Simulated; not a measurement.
Program: an electronic-structure code.

The input (input.yaml):

```yaml
accuracy: low
crystal:
  lattice:
    - [7.337758, -2.661491, 0.0]
    - [7.337758, 2.661491, 0.0]
    - [-1.732343, 0.0, 5.269355]
  atoms:
    - { symbol: Mg, position: [0.01864564, -0.00736299, 0.53249081] }
    - { symbol: H, position: [0.23549673, 0.02811232, 0.34017289] }
    - { symbol: H, position: [0.68474256, 1.05667131, 0.66752126] }
    - { symbol: H, position: [0.90079249, 0.73537784, 0.56678082] }
    - { symbol: Cl, position: [0.59550603, 0.65127691, 0.91659822] }
    - { symbol: Cl, position: [0.34974227, 0.40646901, 0.18592463] }
    - { symbol: O, position: [0.85087476, 0.89845355, 0.59069932] }
    - { symbol: O, position: [0.11186233, 0.12623863, 0.46147902] }
    - { symbol: O, position: [0.32127824, 0.3191075, 0.90994343] }
    - { symbol: O, position: [0.63212747, 0.69657958, 0.19534909] }
    - { symbol: O, position: [0.7388223, 0.37237642, 0.82874626] }
    - { symbol: O, position: [0.63015935, 0.2622612, 0.2632205] }
    - { symbol: O, position: [0.18482347, 0.69042152, 0.23274574] }
    - { symbol: O, position: [0.29947957, 0.8104261, 0.85212923] }
    - { symbol: O, position: [0.26769149, 0.36450193, 0.34641567] }
    - { symbol: O, position: [0.66196379, 0.72834985, 0.77524711] }
total_charge: -1
basis:
  ecutwfc: 420.0
kpoints:
  mp_grid: { grid: [2, 2, 2] }
hamiltonian:
  xc: pbe
scf:
  occupations: { method: fermi_dirac, width: 0.05 }
  lower_state_search: "off"
  max_iter: 75
md:
  timestep: 0.5
  n_steps: 25
  ensemble: nve
  temperature: 800.0
  initial_velocities: zero
  seed: 268547
  friction: 0.01
```

Launched with:

```bash
$ dft run input.yaml --threads 1 --pin off --max-ram 3072MiB --backend cpu --events-out ev --progress --plain --runs-dir out
```

Q: What happens when this is run?

A: The program refused the input.

```
Error: 2 input errors — fix all and re-run
  1. invalid value for `md.temperature`: is set but nothing consumes it — an nve run with initial_velocities: zero has no temperature; set ensemble: nvt_langevin / nvt_nose_hoover / npt_langevin, or initial_velocities: maxwell_boltzmann, or drop the field
  2. invalid value for `md.friction`: only applies to ensemble: nvt_langevin or npt_langevin — drop it or switch ensemble
```

Run time: the PBE dynamics run behind this (16 atoms in its input) lasted 0.04 s of wall time on one thread of AMD EPYC 7R13 (Zen 3). The host was shared with other jobs. The program was a development build.
